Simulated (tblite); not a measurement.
# B2NH4F (SMILES NBBF) at IPEA1-xTB

What is the energy change on altering one bond length of B2NH4F at IPEA1-xTB? Input form: an ASE script.

The results are computed with tblite 0.8.0.

19 further runs of the same task are left out: 19 set aside as unsound or not needed.

### 1 The structure to begin with

The species is B2NH4F (8 atoms), meant as a singlet with charge 0. SMILES: `NBBF`. The shape is that of a GFN2-xTB optimisation. This is one conformer, not always the lowest.

Bond lengths: N1–B2 1.383 Å, B2–B3 1.674 Å, B3–F4 1.328 Å, N1–H5 1.008 Å, N1–H6 1.007 Å, B2–H7 1.181 Å, B3–H8 1.187 Å. Angles: N1–B2–B3 124.3°, B2–B3–F4 122.5°, N1–B2–H7 115.3°, B3–B2–H7 120.4°, B2–N1–H5 123.9°, B2–N1–H6 124.1°, B2–B3–H8 125.1°, F4–B3–H8 112.3°, H5–N1–H6 112.0°.

### 2 Energy and forces at IPEA1-xTB

File molecule.xyz:

```xyz
8

N     -0.350080     1.301500     0.100750
B     -0.060000     0.104520    -0.529000
B      0.332570    -1.312420     0.271140
F      1.585080    -1.647890     0.556260
H     -0.604070     2.145920    -0.386640
H     -0.324530     1.434830     1.098380
H     -0.135550     0.123290    -1.707570
H     -0.443420    -2.149750     0.596680
```

File xtb_job.py:

```python
import json
import numpy as np
from ase.io import read
from tblite.ase import TBLite
from ase.units import kJ, mol as mol_
from ase.units import Debye

system = read("molecule.xyz")
start = system.get_positions()

system.calc = TBLite(
    method="IPEA1-xTB",
    charge=0,
    multiplicity=1,
    accuracy=0.1,
    spin_polarization=1.0,
)
print(f"Energy: {system.get_potential_energy() / (kJ / mol_):.6f} kJ/mol")
print(f"Dipole: {np.linalg.norm(system.get_dipole_moment()) / Debye:.4f} D")
print("Charges:", np.round(system.get_charges(), 4))
print("Forces (eV/angstrom):")
for a, F in zip(system, system.get_forces()):
    print(f"{a.symbol:<2} {F[0]:11.6f} {F[1]:11.6f} {F[2]:11.6f}")
json.dump(dict(energy=system.get_potential_energy(), forces=system.get_forces().tolist(), dipole=system.get_dipole_moment().tolist(), charges=system.get_charges().tolist(),
               symbols=system.get_chemical_symbols(), start=start.tolist(), final=system.positions.tolist()), open("results.json", "w"))
```

Launch:

```
$ python xtb_job.py
```

Standard output:

```text
------------------------------------------------------------
  cycle        total energy    energy error   density error
------------------------------------------------------------
      1     -14.52457131480  -1.4705017E+01   4.0290619E-01
      2     -14.68433278850  -1.5976147E-01   2.4000959E-01
      3     -14.68379233789   5.4045061E-04   1.2075334E-01
      4     -14.70972025167  -2.5927914E-02   1.4445162E-02
      5     -14.71097570650  -1.2554548E-03   3.2619099E-03
      6     -14.71100125347  -2.5546968E-05   1.1935972E-03
      7     -14.71100597401  -4.7205381E-06   3.0001098E-04
      8     -14.71100604771  -7.3703090E-08   1.3330719E-04
      9     -14.71100607527  -2.7552638E-08   1.8552568E-05
     10     -14.71100607779  -2.5214320E-09   2.1708820E-06
     11     -14.71100607781  -2.2881252E-11   2.4802536E-07
------------------------------------------------------------

 total:                                   0.010 sec
Energy: -38623.741143 kJ/mol
Dipole: 3.7154 D
Charges: [-0.2542 -0.0782  0.0644 -0.119   0.2021  0.2044 -0.0051 -0.0144]
Forces (eV/angstrom):
N     0.108059   -0.186870   -0.142590
B     0.057724    0.111207   -0.266374
B     0.444507   -0.574416    0.378149
F    -0.029604    0.030292    0.024401
H    -0.198929    0.645432   -0.074019
H    -0.055368    0.315424    0.546847
H    -0.089025    0.098515   -0.628544
H    -0.237364   -0.439586    0.162130
```

It took 1.4 s on 1 thread of Intel Xeon at 2.70GHz, shared host.

### 3 The distorted shape, same level

File molecule.xyz:

```xyz
8

N     -0.338748     1.298685     0.277527
B     -0.048668     0.101705    -0.352223
B      0.343902    -1.315235     0.447917
F      1.596412    -1.650705     0.733037
H     -0.592738     2.143105    -0.209863
H     -0.313198     1.432015     1.275157
H     -0.135550     0.123290    -1.707570
H     -0.432088    -2.152565     0.773457
```

File xtb_job.py:

```python
import json
import numpy as np
from ase.io import read
from tblite.ase import TBLite
from ase.units import Hartree
from ase.units import Debye

molecule = read("molecule.xyz")
start = molecule.get_positions()

molecule.calc = TBLite(method="IPEA1-xTB", charge=0, accuracy=0.1, spin_polarization=1.0)
print(f"E: {molecule.get_potential_energy() / Hartree:.6f} Eh")
print(f"Dipole: {np.linalg.norm(molecule.get_dipole_moment()) / Debye:.4f} D")
for a, q in zip(molecule, molecule.get_charges()):
    print(f"{a.symbol}{a.index + 1} {q:+.4f}")
print("Forces (eV/angstrom):")
for a, F in zip(molecule, molecule.get_forces()):
    print(f"{a.symbol:<2} {F[0]:11.6f} {F[1]:11.6f} {F[2]:11.6f}")
json.dump(dict(energy=molecule.get_potential_energy(), forces=molecule.get_forces().tolist(), dipole=molecule.get_dipole_moment().tolist(), charges=molecule.get_charges().tolist(),
               symbols=molecule.get_chemical_symbols(), start=start.tolist(), final=molecule.positions.tolist()), open("results.json", "w"))
```

Launch:

```
$ python xtb_job.py
```

Standard output:

```text
------------------------------------------------------------
  cycle        total energy    energy error   density error
------------------------------------------------------------
      1     -14.50839634858  -1.4674271E+01   3.9957093E-01
      2     -14.66951721859  -1.6112087E-01   2.3918861E-01
      3     -14.67022072951  -7.0351091E-04   1.2361808E-01
      4     -14.69820159505  -2.7980866E-02   1.5182669E-02
      5     -14.69963185813  -1.4302631E-03   3.3965470E-03
      6     -14.69966010733  -2.8249209E-05   1.2761037E-03
      7     -14.69966536617  -5.2588399E-06   3.3781015E-04
      8     -14.69966548038  -1.1420334E-07   1.3844972E-04
      9     -14.69966551097  -3.0596134E-08   1.7760001E-05
     10     -14.69966551338  -2.4027216E-09   3.4249444E-06
     11     -14.69966551344  -5.8779648E-11   1.8823398E-07
------------------------------------------------------------

 total:                                   0.009 sec
E: -14.699666 Eh
Dipole: 3.8034 D
N1 -0.2546
B2 -0.0694
B3 +0.0644
F4 -0.1181
H5 +0.1990
H6 +0.2074
H7 -0.0152
H8 -0.0135
Forces (eV/angstrom):
N     0.118256   -0.310188   -0.523760
B    -0.179848    0.217530   -3.831008
B     0.431671   -0.568944    0.125616
F    -0.052225    0.079268    0.028585
H    -0.199963    0.655927   -0.052016
H    -0.042906    0.270709    0.559006
H     0.171489    0.050215    3.515638
H    -0.246473   -0.394516    0.177940
```

Wall time 1.1 s (1 thread of Intel Xeon at 2.70GHz, shared host).

### 4 Summary of results

At IPEA1-xTB:

| quantity | value |
| --- | --- |
| first shape: total energy | -14.71101 Eh |
| first shape: dipole moment | 3.72 D |
| first shape: largest force on an atom | 0.819 eV/Å |
| distorted shape: total energy | -14.69967 Eh |
| distorted shape: dipole moment | 3.80 D |
| distorted shape: largest force on an atom | 3.841 eV/Å |
| energy change with the B2–H7 bond stretched from 1.181 to 1.358 Å | 0.309 eV |

What this shows: With the B2–H7 bond stretched from 1.181 to 1.358 Å the energy rises by 0.31 eV (7.1 kcal/mol). The first shape isn't relaxed at this level, so the change isn't measured from a minimum. The largest force (first shape) is 0.82 eV/Å: the shape isn't a stationary point for this species at this level. Mulliken charges (first shape) run from -0.25 on N1 to +0.20 on H6.
